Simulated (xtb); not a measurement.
# CIBrF2 (SMILES FC(F)(Br)I): GFN2-xTB

What is the vertical ionisation energy of CIBrF2 at GFN2-xTB? 

Program for the calculation: xtb 6.7.1 later snapshot.

## (1) Starting point

CIBrF2: 5 atoms, total charge 0, spin state singlet. SMILES: `FC(F)(Br)I`. The shape is that of a PBE0-D4/def2-TZVP optimisation.

Bond lengths: F1–C2 1.326 Å, C2–F3 1.327 Å, C2–Br4 1.935 Å, C2–I5 2.151 Å. Angles: F1–C2–F3 108.0°, F1–C2–Br4 109.0°, F1–C2–I5 109.3°, F3–C2–Br4 109.0°, F3–C2–I5 109.3°, Br4–C2–I5 112.2°.

## (2) Energy and one-electron properties at GFN2-xTB

xtb.inp

```
$chrg 0
$spin 0
$cube
   step=0.35
$write
   density=true
$end
```

geom.xyz

```xyz
5
start
F     -1.17420     0.76070    -0.06250
C     -0.09970    -0.00190     0.09040
F     -0.00950    -0.32880     1.37290
Br    -0.31610    -1.61430    -0.95790
I      1.64950     1.11080    -0.48440
```

On the command line:

```sh
$ xtb --input xtb.inp -- geom.xyz | tee geom.out
```

Standard output:

```text
* xtb version 6.7.1
[...]
          :  # basis functions                  32          :
[...]
          :  # electrons                        32          :
[...]
          :  Hamiltonian                  GFN2-xTB          :
[...]
          :  net charge                          0          :
          :  unpaired electrons                  0          :
[...]
   *** convergence criteria satisfied after 14 iterations ***
[...]
         ::                     SUMMARY                     ::
         :::::::::::::::::::::::::::::::::::::::::::::::::::::
         :: total energy             -19.475050357322 Eh    ::
         :: gradient norm              0.005764553026 Eh/a0 ::
         :: HOMO-LUMO gap              3.826596495915 eV    ::
         ::.................................................::
         :: SCC energy               -19.510602616992 Eh    ::
         :: -> isotropic ES            0.027636216997 Eh    ::
         :: -> anisotropic ES          0.006359347970 Eh    ::
         :: -> anisotropic XC         -0.013346507885 Eh    ::
         :: -> dispersion             -0.004139167125 Eh    ::
         :: repulsion energy           0.035552259670 Eh    ::
         :: add. restraining           0.000000000000 Eh    ::
         :: total charge               0.000000000000 e     ::
         :::::::::::::::::::::::::::::::::::::::::::::::::::::
[...]
        16        2.0000           -0.4610524             -12.5459 (HOMO)
        17                         -0.3204275              -8.7193 (LUMO)
[...]
     #   Z          covCN         q      C6AA      α(0)
     1   9          0.973    -0.163    10.855     3.893
     2   6          3.439     0.397    16.873     6.241
     3   9          0.973    -0.163    10.856     3.893
     4  35          1.394    -0.064   186.783    22.036
     5  53          1.518    -0.007   372.468    33.316
[...]
     #   Z sym  total        # sym  WBO       # sym  WBO       # sym  WBO
 ---------------------------------------------------------------------------
     1   9      1.156 --     2      1.005
     2   6      3.860 --     1      1.005     3      1.005     4      0.949
                             5      0.901
     3   9      1.156 --     2      1.005
     4  35      1.115 --     2      0.949
     5  53      1.079 --     2      0.901
 ---------------------------------------------------------------------------
[...]
molecular dipole:
                 x           y           z       tot (Debye)
 q only:        0.306       0.044      -0.215
   full:       -0.266       0.102       0.293       1.038
molecular quadrupole (traceless):
[...]
          | TOTAL ENERGY              -19.475050357322 Eh   |
          | GRADIENT NORM               0.005764553026 Eh/α |
          | HOMO-LUMO GAP               3.826596495915 eV   |
           -------------------------------------------------
[...]
```

Standard error:

```text
normal termination of xtb
```

It took 0.33 s on 1 thread of Arm Neoverse V1, shared host.

Atomic charges (e):

```csv
atom,Mulliken
F1,-0.163
C2,+0.397
F3,-0.163
Br4,-0.064
I5,-0.007
```

## (3) The doublet cation, same level

detailed.inp

```
$cube
   step=0.4
$write
   density=true
   spin density=true
$end
```

start.xyz

```xyz
5

F     -1.17420000     0.76070000    -0.06250000
C     -0.09970000    -0.00190000     0.09040000
F     -0.00950000    -0.32880000     1.37290000
Br    -0.31610000    -1.61430000    -0.95790000
I      1.64950000     1.11080000    -0.48440000
```

On the command line:

```sh
$ xtb --chrg 1 -u 1 --input detailed.inp -P 1 -- start.xyz > start.out 2> xtb.err
```

Standard output:

```text
* xtb version 6.7.1
[...]
          :  # basis functions                  32          :
[...]
          :  # electrons                        31          :
[...]
          :  Hamiltonian                  GFN2-xTB          :
[...]
          :  net charge                          1          :
          :  unpaired electrons                  1          :
[...]
   *** convergence criteria satisfied after 29 iterations ***
[...]
         ::                     SUMMARY                     ::
         :::::::::::::::::::::::::::::::::::::::::::::::::::::
         :: total energy             -18.888110830021 Eh    ::
         :: gradient norm              0.057566779273 Eh/a0 ::
         :: HOMO-LUMO gap              4.155567158148 eV    ::
         ::.................................................::
         :: SCC energy               -18.923663089691 Eh    ::
         :: -> isotropic ES            0.156229107319 Eh    ::
         :: -> anisotropic ES          0.013420015124 Eh    ::
         :: -> anisotropic XC         -0.012061913961 Eh    ::
         :: -> dispersion             -0.003885436890 Eh    ::
         :: repulsion energy           0.035552259670 Eh    ::
         :: add. restraining           0.000000000000 Eh    ::
         :: total charge               0.999999999999 e     ::
         :::::::::::::::::::::::::::::::::::::::::::::::::::::
[...]
        16        1.2569           -0.7161872             -19.4884 (HOMO)
        17                         -0.5634729             -15.3329 (LUMO)
[...]
     #   Z          covCN         q      C6AA      α(0)
     1   9          0.973    -0.076    10.023     3.741
     2   6          3.439     0.399    16.849     6.236
     3   9          0.973    -0.076    10.024     3.741
     4  35          1.394     0.329   176.229    21.404
     5  53          1.518     0.424   342.460    31.945
[...]
     #   Z sym  total        # sym  WBO       # sym  WBO       # sym  WBO
 ---------------------------------------------------------------------------
     1   9      1.245 --     2      1.050
     2   6      3.908 --     1      1.050     3      1.050     4      0.922
                             5      0.886
     3   9      1.245 --     2      1.050
     4  35      1.377 --     2      0.922     5      0.329
     5  53      1.380 --     2      0.886     4      0.329
 ---------------------------------------------------------------------------
[...]
molecular dipole:
                 x           y           z       tot (Debye)
 q only:        1.220      -0.177      -1.104
   full:        1.066       0.003      -0.842       3.451
molecular quadrupole (traceless):
[...]
          | TOTAL ENERGY              -18.888110830021 Eh   |
          | GRADIENT NORM               0.057566779273 Eh/α |
          | HOMO-LUMO GAP               4.155567158148 eV   |
           -------------------------------------------------
[...]
```

Standard error:

```text
normal termination of xtb
```

Wall time 0.27 s (1 thread of Arm Neoverse V1, shared host).

Atomic charges (e):

```csv
atom,Mulliken
F1,-0.076
C2,+0.399
F3,-0.076
Br4,+0.329
I5,+0.424
```

## (4) Summary of results

Level: GFN2-xTB.

| quantity | value |
| --- | --- |
| singlet CIBrF2: total energy | -19.47505 Eh |
| singlet CIBrF2: dipole moment | 1.04 D |
| singlet CIBrF2: HOMO energy | -12.55 eV |
| singlet CIBrF2: LUMO energy | -8.72 eV |
| singlet CIBrF2: HOMO–LUMO gap | 3.83 eV |
| singlet CIBrF2: dispersion energy | -10.87 kJ/mol |
| singlet CIBrF2: mean polarisability (D4 model) | 69.4 bohr³ |
| doublet cation: total energy | -18.88811 Eh |
| doublet cation: HOMO energy (partly filled) | -19.49 eV |
| doublet cation: LUMO energy | -15.33 eV |
| doublet cation: dispersion energy | -10.20 kJ/mol |
| doublet cation: mean polarisability (D4 model) | 67.1 bohr³ |
| vertical ionisation energy (to the doublet cation) | 15.971 eV |

Removing an electron at fixed nuclei costs 15.97 eV (1541 kJ/mol). No empirical shift is applied, and without it xTB methods put this difference several eV too high. Mulliken charges (doublet cation) run from -0.08 on F3 to +0.42 on I5.
